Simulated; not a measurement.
# NbN: the cost of one run

Program: an electronic-structure code. Level of theory: DFT PBE+D3(BJ), scalar-relativistic, plane waves, PAW. These are calculated values, not measurements.

30 further runs of the same task are left out: 1 that didn't finish, 29 set aside as unsound or not needed.

**1. Starting point**

It takes space group P3m1 (No. 156, trigonal). Conventional cell: a = 3.115 Å, b = 3.115 Å, c = 19.264 Å, α = 90.00°, β = 90.00°, γ = 120.00°. Nb (site symmetry 3m) is surrounded by 4 N at 2.13 to 2.51 Å. Nb (site symmetry 3m) is surrounded by 3 N at 2.13 Å. N (site symmetry 3m) is surrounded by 6 Nb at 2.13 Å. N (site symmetry 3m) has 1 Nb at 2.51 Å as nearest neighbours.

As a file:

```xyz
4
Lattice="3.1150 0.0000 0.0000 -1.5575 2.6976 0.0000 0.0000 0.0000 19.2645" Properties=species:S:1:pos:R:3 pbc="T T T"
Nb    0.0000    1.7984    6.2645
Nb    1.5575    0.8992    4.0000
N     0.0000    0.0000    5.1322
N     0.0000    1.7984    8.7745
```

This is the geometry of the first run shown, built on a cell relaxed beforehand with the same method.

**2. The scan**

Atoms count from 1 in the order of the input.

N is moved along a line over the surface and along the normal, above a rigid substrate.

- position of N4 along the long diagonal of the hexagonal surface cell, from above Nb1: 9 values from 0.0 to 4.8 Å, periodic
- height of N4 above the plane of Nb1: 8 values from 1.07 to 4.11 Å

Nothing else is relaxed. Points are written as (first, second).

**3. Point (0.0 Å, 2.51 Å)**

A dipole layer in the vacuum cancels the field that periodic copies would set up if the slab's two faces differ.

File input.yaml:

```yaml
crystal:
  lattice:
    - [3.1149508386, 0.0, 0.0]
    - [-1.5574754193, 2.6976265578, 0.0]
    - [0.0, 0.0, 19.2644701029]
  atoms:
    - { symbol: Nb, position: [0.3333333333, 0.6666666667, 0.3251825806] }
    - { symbol: Nb, position: [0.6666666667, 0.3333333333, 0.207636129] }
    - { symbol: "N", position: [0.0, 0.0, 0.2664093548] }
    - { symbol: "N", position: [0.3333333333, 0.6666666667, 0.4554742516], spin: 3.0 }
basis:
  ecutwfc: 420
kpoints:
  mp_grid: { grid: [9, 9, 1] }
hamiltonian:
  xc: pbe
  pseudopotentials: { kind: paw, paw: { folder: soft_1 } }
  dispersion: d3bj
scf:
  occupations: { method: gaussian, width: 0.1 }
output:
  forces: true
  eigenvalues: true
  populations: true
magnetization:
  spin_polarized: true
efield:
  axis: 3
  dipole_correction: true
  ramp_width: 0.04
```

The run is started by

```sh
dft run input.yaml --threads 1 --pin off --max-ram 3072MiB --backend cpu --events-out ev --progress --plain --runs-dir out
```

**Question.** How long does this run take on 1 thread of Arm Neoverse N1, shared host, and how much memory does it need?

About 27 s, with a peak of 0.39 GiB.
